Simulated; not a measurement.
# C₃H₇ClSi, SMILES CC1C[SiH]1Cl: energies of removing a hydrogen

Run with the DFT code, driven from Python.

The script reads `c3h7clsi.xyz`:
```text
12

C    -1.07110   -0.45920    1.01640
C     0.23920    0.00730    0.57770
C     0.85040   -0.63630   -0.61220
Si    0.53740    1.24300   -0.75200
Cl   -0.99980    1.35410   -2.17020
H    -1.59790    0.38220    1.60500
H    -1.02220   -1.31120    1.63050
H    -1.74130   -0.63370    0.15620
H     0.87170    0.18970    1.49230
H     1.95120   -0.81290   -0.56460
H     0.28710   -1.24910   -1.24790
H     1.77230    1.87100   -1.09730
```

Script `bde_c3h7clsi.py`:
```python
# -*- coding: utf-8 -*-
'''X-H bond energies of C3H7ClSi without relaxation.'''

import dft as az


def single_point(molecule, charge=0, unpaired=0):
    calc = molecule.calculation().basis(gaussian='6-31G*').functional('PBE0', dispersion='d3bj')
    if charge:
        calc = calc.charge(charge)
    if unpaired:
        calc = calc.spin('collinear', total=unpaired)
    report = calc.run().report
    if report['published_state_doubts']:
        print('  doubts:', report['published_state_doubts'])
    return report['free_energy_ev']

def without(molecule, index):
    rest = az.Crystal.molecule()
    for i, site in enumerate(molecule.cartesian_sites):
        if i != index:
            rest = rest.atom(site.symbol, site.position_ang)
    return rest

geometry = az.Crystal.molecule_from_extxyz('c3h7clsi.xyz')

whole = single_point(geometry, 0)
hydrogen = single_point(az.Crystal.molecule().atom('H', (0, 0, 0)), 0, 1)
print(f'E(molecule) = {whole:.5f} eV, E(H) = {hydrogen:.5f} eV')
for index in [7, 8, 10]:
    radical = single_point(without(geometry, index), 0, 1)
    print(f'H{index}: homolysis {96.485332 * (radical + hydrogen - whole):.1f} kJ/mol')
```

```console
$ python bde_c3h7clsi.py
E(molecule) = -23613.00566 eV, E(H) = -13.58146 eV
H7: homolysis 470.1 kJ/mol
H8: homolysis 419.1 kJ/mol
H10: homolysis 487.5 kJ/mol
```

Notes:
- Total energies depend on the basis set; only differences at equal settings carry meaning.
- The geometry is a force-field or estimated start, not a minimum of this method, and the basis set is short of its limit. All parts are taken at fixed geometry, without zero-point energy.
- Hardware and time: 48 s on 1 thread of Arm Neoverse N1, on a shared host, peak memory 0.33 GiB.
